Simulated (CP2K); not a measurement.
# C2H5AlN2 (SMILES C#[C][Al]([NH2])[NH2]), step by step

We compute energy and gradient (GFN1-xTB), then energy and forces, then energy and forces, then energy and forces, then energy and forces, then energy and forces of C2H5AlN2. 

The results are computed with CP2K 2026.2.

4 further runs of the same task are left out: 2 that didn't finish, 2 set aside as unsound or not needed.

## 1. The system as given

C2H5AlN2: 10 atoms, total charge 0, spin state singlet. SMILES: `C#[C][Al]([NH2])[NH2]`. 

Bond lengths: C1–C2 1.210 Å, C2–Al3 1.908 Å, Al3–N4 1.763 Å, Al3–N5 1.763 Å, C1–H6 1.067 Å, N4–H7 1.006 Å, N4–H8 1.006 Å, N5–H9 1.006 Å, N5–H10 1.006 Å. Some angles: C1–C2–Al3 180.0°, C2–Al3–N4 118.9°, C2–Al3–N5 118.9°, N4–Al3–N5 122.2°, C2–C1–H6 180.0°, Al3–N4–H7 126.4°, Al3–N4–H8 123.3°, Al3–N5–H9 123.3°, Al3–N5–H10 126.4°, H7–N4–H8 110.4°.

## 2. Energy and gradient at GFN1-xTB (run 1)

Input file job.inp:

```
&GLOBAL
 PROJECT job
 RUN_TYPE ENERGY_FORCE
 PRINT_LEVEL MEDIUM
&END GLOBAL

&FORCE_EVAL
 METHOD QS
 &DFT
  CHARGE 0
  MULTIPLICITY 1
  &QS
   METHOD XTB
   EPS_DEFAULT 1.0E-10
   &XTB
    GFN_TYPE 1
    CHECK_ATOMIC_CHARGES F
   &END XTB
  &END QS
  &POISSON
   PERIODIC NONE
   POISSON_SOLVER ANALYTIC
  &END POISSON
  &SCF
   SCF_GUESS ATOMIC
   EPS_SCF 1.0E-06
   MAX_SCF 150
   ADDED_MOS 8
   &DIAGONALIZATION
    ALGORITHM STANDARD
   &END DIAGONALIZATION
   &MIXING
    METHOD BROYDEN_MIXING
    ALPHA 0.4
    NBUFFER 8
   &END MIXING
  &END SCF
  &PRINT
   &MOMENTS
    PERIODIC F
    REFERENCE COM
    MAX_MOMENT 1
   &END MOMENTS
   &MO ON
    ENERGIES T
    OCCUPATION_NUMBERS T
    NDIGITS 6
    &EACH
     QS_SCF 0
    &END EACH
    ADD_LAST NUMERIC
   &END MO
   &HIRSHFELD OFF
   &END HIRSHFELD
  &END PRINT
 &END DFT
 &SUBSYS
  &CELL
   ABC [angstrom] 17.9 16.3 14
   PERIODIC NONE
  &END CELL
  &COORD
   C     -2.368131     1.221122     0.873313
   C     -1.345931     0.693622     0.497813
   Al     0.265669    -0.137978    -0.094187
   N      0.247569    -1.861078    -0.466987
   N      1.722369     0.842922    -0.249887
   H     -3.269131     1.686022     1.204213
   H      1.027400    -2.410800    -0.785900
   H     -0.574831    -2.435178    -0.383687
   H      1.749969     1.827122    -0.041287
   H      2.627669     0.523422    -0.550287
  &END COORD
  &TOPOLOGY
   &CENTER_COORDINATES
   &END CENTER_COORDINATES
  &END TOPOLOGY
 &END SUBSYS
 &PRINT
  &FORCES ON
  &END FORCES
 &END PRINT
&END FORCE_EVAL
```

Started as:

```
$ OMP_NUM_THREADS=1 cp2k.psmp job.inp > job.out
```

Log, cut to the lines that bear on the results:

```text
CP2K| version string:                                       CP2K version 2026.2
[...]
 GLOBAL| Method name                                                        CP2K
[...]
 GLOBAL| Run type                                                   ENERGY_FORCE
[...]
                             - Atoms:                                         10
[...]
                             - Spherical basis functions:                     35
[...]
 Number of electrons:                                                         26
[...]
     1 NoMix/Diag. 0.40E+00    0.0     0.97856169       -14.4540114615 -1.45E+01
[...]
    32 Broy./Diag. 0.40E+00    0.0     0.00000088       -14.5698968701  2.94E-07
  *** SCF run converged in    32 steps ***
[...]
 TB_DIPOLE| Moment [Debye]          0.60904817      -0.31435075      -0.22412401
 TB_DIPOLE| Derivative [a.u.]       0.00000000       0.00000000       0.00000000
[...]
 ENERGY| Total FORCE_EVAL ( QS ) energy [hartree]            -14.569896479199620
 FORCES| Atomic forces [hartree/bohr]
 FORCES|   Atom     x               y               z               |f|
 FORCES|      1 -3.12851009E-03  1.61195180E-03  1.14574308E-03   3.70117430E-03
 FORCES|      2 -1.80656914E-03  9.30813381E-04  6.65956486E-04   2.13859853E-03
 FORCES|      3 -3.07490530E-03  1.58894018E-03  1.12699884E-03   3.64004119E-03
 FORCES|      4 -4.97237986E-05 -1.18397551E-03 -2.44947022E-04   1.21007005E-03
 FORCES|      5  9.41899708E-04  7.51715320E-04 -7.39501803E-05   1.20736060E-03
 FORCES|      6  1.39785491E-03 -7.19837979E-04 -5.11420870E-04   1.65339541E-03
 FORCES|      7  6.03034329E-04 -2.75573840E-03 -7.57354643E-04   2.92084416E-03
 FORCES|      8 -2.14459545E-04 -3.20407992E-03 -6.47741310E-04   3.27592580E-03
 FORCES|      9  2.59438560E-03  1.95160052E-03 -2.32949427E-04   3.25481899E-03
 FORCES|     10  2.73699334E-03  1.02861062E-03 -4.70334944E-04   2.96148397E-03
 FORCES| Sum    -2.05564732E-16 -8.78203760E-17  7.17199737E-17
 FORCES| Total atomic force                                       2.34761649E-16
[...]
```

It took 1.4 s on 1 thread of AMD EPYC 7R43 (Zen 3), shared host; peak memory 0.19 GiB.

## 3. Energy and forces at GFN1-xTB (run 2)

Input file molecule.inp:

```
&GLOBAL
   PROJECT_NAME molecule
   RUN_TYPE ENERGY_FORCE
   PRINT_LEVEL MEDIUM
&END

&FORCE_EVAL
   METHOD QUICKSTEP
   &DFT
      &QS
         METHOD XTB
         EPS_DEFAULT 1.0E-10
         &XTB
            GFN_TYPE 1
            CHECK_ATOMIC_CHARGES F
         &END
      &END
      &POISSON
         PERIODIC NONE
         POISSON_SOLVER ANALYTIC
      &END
      &SCF
         SCF_GUESS ATOMIC
         EPS_SCF 1.0E-06
         MAX_SCF 150
         ADDED_MOS 8
         &DIAGONALIZATION
            ALGORITHM STANDARD
         &END
         &MIXING
            METHOD BROYDEN_MIXING
            ALPHA 0.4
            NBUFFER 8
         &END
      &END
      ! extra output
      &PRINT
         &MOMENTS
            PERIODIC F
            REFERENCE COM
            MAX_MOMENT 1
         &END
         &MO ON
            ENERGIES T
            OCCUPATION_NUMBERS T
            NDIGITS 6
            &EACH
               QS_SCF 0
            &END
            ADD_LAST NUMERIC
         &END
         &HIRSHFELD OFF
         &END
      &END
   &END
   &SUBSYS
      &CELL
         ABC 17.9 16.4 14.1
         PERIODIC NONE
      &END
      &COORD
         C     -2.563011     1.358498     0.953009
         C     -1.540811     0.830998     0.577509
         Al     0.070789    -0.000602    -0.014491
         N      0.052689    -1.723702    -0.387291
         N      1.527489     0.980298    -0.170191
         H     -3.464011     1.823398     1.283909
         H      1.027400    -2.410800    -0.785900
         H     -0.769711    -2.297802    -0.303991
         H      1.555089     1.964498     0.038409
         H      2.432789     0.660798    -0.470591
      &END
      &TOPOLOGY
         &CENTER_COORDINATES
         &END
      &END
   &END
   &PRINT
      &FORCES ON
      &END
   &END
&END
```

Started as:

```
$ OMP_NUM_THREADS=1 cp2k.psmp -i molecule.inp -o molecule.out
```

Log, cut to the lines that bear on the results:

```text
CP2K| version string:                                       CP2K version 2026.2
[...]
 GLOBAL| Method name                                                        CP2K
[...]
 GLOBAL| Run type                                                   ENERGY_FORCE
[...]
                             - Atoms:                                         10
[...]
                             - Spherical basis functions:                     35
[...]
 Number of electrons:                                                         26
[...]
     1 NoMix/Diag. 0.40E+00    0.0     0.95993017       -14.4164447400 -1.44E+01
[...]
    55 Broy./Diag. 0.40E+00    0.0     0.00000097       -14.5417610758  1.22E-07
  *** SCF run converged in    55 steps ***
[...]
 TB_DIPOLE| Moment [Debye]          0.59215489      -0.36674731      -0.23130727
 TB_DIPOLE| Derivative [a.u.]       0.00000000       0.00000000       0.00000000
[...]
 ENERGY| Total FORCE_EVAL ( QS ) energy [hartree]            -14.541760499491943
 FORCES| Atomic forces [hartree/bohr]
 FORCES|   Atom     x               y               z               |f|
 FORCES|      1 -2.75961981E-03  1.37927464E-03  1.00097933E-03   3.24343331E-03
 FORCES|      2 -2.24814812E-03  5.68985640E-04  6.99095109E-04   2.42211655E-03
 FORCES|      3 -9.61544524E-04  1.46700363E-03  5.62141128E-04   1.84192024E-03
 FORCES|      4  7.00308019E-02 -4.65092296E-02 -2.80091830E-02   8.86111505E-02
 FORCES|      5  9.30539825E-04  5.51030856E-04 -1.15012958E-04   1.08755108E-03
 FORCES|      6  1.46943476E-03 -6.78143156E-04 -5.20510140E-04   1.70001396E-03
 FORCES|      7 -7.43864912E-02  4.80377945E-02  2.94551417E-02   9.33198005E-02
 FORCES|      8  2.74605168E-03 -7.65871672E-03 -2.37788439E-03   8.47650139E-03
 FORCES|      9  2.49654561E-03  1.86225269E-03 -2.27612117E-04   3.12290448E-03
 FORCES|     10  2.68242988E-03  9.79747480E-04 -4.67154698E-04   2.89371192E-03
 FORCES| Sum     2.52402266E-16 -5.61616725E-17  1.19262239E-18
 FORCES| Total atomic force                                       2.58577763E-16
[...]
```

Run time: 1.4 s. Hardware: 1 thread of AMD EPYC 7R43 (Zen 3), shared host; peak memory 0.19 GiB.

## 4. Energy and forces at GFN1-xTB (run 3)

Input file qs.inp:

```
&GLOBAL
  PROJECT_NAME qs
  RUN_TYPE ENERGY_FORCE
  PRINT_LEVEL MEDIUM
&END GLOBAL

&FORCE_EVAL
  METHOD QUICKSTEP
  &DFT
    CHARGE 0
    MULTIPLICITY 1
    &QS
      METHOD XTB
      EPS_DEFAULT 1.0E-10
      &XTB
        GFN_TYPE 1
        CHECK_ATOMIC_CHARGES F
      &END XTB
    &END QS
    &POISSON
      PERIODIC NONE
      POISSON_SOLVER ANALYTIC
    &END POISSON
    # SCF settings
    &SCF
      SCF_GUESS ATOMIC
      EPS_SCF 1.0E-06
      MAX_SCF 150
      ADDED_MOS 8
      &DIAGONALIZATION
        ALGORITHM STANDARD
      &END DIAGONALIZATION
      &MIXING
        METHOD BROYDEN_MIXING
        ALPHA 0.4
        NBUFFER 8
      &END MIXING
    &END SCF
    &PRINT
      &MOMENTS
        PERIODIC F
        REFERENCE COM
        MAX_MOMENT 1
      &END MOMENTS
      &MO ON
        ENERGIES T
        OCCUPATION_NUMBERS T
        NDIGITS 6
        &EACH
          QS_SCF 0
        &END EACH
        ADD_LAST NUMERIC
      &END MO
      &HIRSHFELD OFF
      &END HIRSHFELD
    &END PRINT
  &END DFT
  # atoms, cell and kinds
  &SUBSYS
    # vacuum box
    &CELL
      ABC [angstrom] 17.9 16.5 14.1
      PERIODIC NONE
    &END CELL
    &COORD
      C     -2.757969     1.495928     1.032737
      C     -1.735769     0.968428     0.657237
      Al    -0.124169     0.136828     0.065237
      N     -0.142269    -1.586272    -0.307563
      N      1.332531     1.117728    -0.090463
      H     -3.658969     1.960828     1.363637
      H      1.027400    -2.410800    -0.785900
      H     -0.964669    -2.160372    -0.224263
      H      1.360131     2.101928     0.118137
      H      2.237831     0.798228    -0.390863
    &END COORD
    &TOPOLOGY
      &CENTER_COORDINATES
      &END CENTER_COORDINATES
    &END TOPOLOGY
  &END SUBSYS
  &PRINT
    &FORCES ON
    &END FORCES
  &END PRINT
&END FORCE_EVAL
```

Started as:

```
$ OMP_NUM_THREADS=1 cp2k.psmp -i qs.inp > qs.out 2>&1
```

Log, cut to the lines that bear on the results:

```text
CP2K| version string:                                       CP2K version 2026.2
[...]
 GLOBAL| Method name                                                        CP2K
[...]
 GLOBAL| Run type                                                   ENERGY_FORCE
[...]
                             - Atoms:                                         10
[...]
                             - Spherical basis functions:                     35
[...]
 Number of electrons:                                                         26
[...]
     1 NoMix/Diag. 0.40E+00    0.0     0.93608505       -14.3521105834 -1.44E+01
[...]
    46 Broy./Diag. 0.40E+00    0.0     0.00000050       -14.4946839922  7.19E-07
  *** SCF run converged in    46 steps ***
[...]
 TB_DIPOLE| Moment [Debye]          0.52455608      -0.35784207      -0.21215774
 TB_DIPOLE| Derivative [a.u.]       0.00000000       0.00000000       0.00000000
[...]
 ENERGY| Total FORCE_EVAL ( QS ) energy [hartree]            -14.494683938230660
 FORCES| Atomic forces [hartree/bohr]
 FORCES|   Atom     x               y               z               |f|
 FORCES|      1 -2.33538309E-03  1.07337803E-03  8.26111812E-04   2.69974357E-03
 FORCES|      2 -2.90723244E-03  4.65645325E-04  8.44127308E-04   3.06290335E-03
 FORCES|      3  1.20020927E-03  8.32868043E-04 -1.27068044E-04   1.46639618E-03
 FORCES|      4  7.00829494E-02 -4.38842277E-02 -2.74460085E-02   8.71247876E-02
 FORCES|      5  8.11623907E-04  1.91233493E-04 -1.63618595E-04   8.49749763E-04
 FORCES|      6  1.55022376E-03 -6.31100324E-04 -5.30773444E-04   1.75590483E-03
 FORCES|      7 -7.73195196E-02  5.02399210E-02  3.06835291E-02   9.71794048E-02
 FORCES|      8  3.93986080E-03 -1.09677773E-02 -3.40740581E-03   1.21418720E-02
 FORCES|      9  2.35531076E-03  1.78218277E-03 -2.09192374E-04   2.96098390E-03
 FORCES|     10  2.62195719E-03  8.97876676E-04 -4.69701448E-04   2.81095384E-03
 FORCES| Sum    -2.94902991E-17 -1.40078921E-16  2.32886627E-16
 FORCES| Total atomic force                                       2.73364158E-16
[...]
```

Wall time 1.4 s (1 thread of AMD EPYC 7R43 (Zen 3), shared host); peak memory 0.19 GiB.

[end of part 1 of 2]
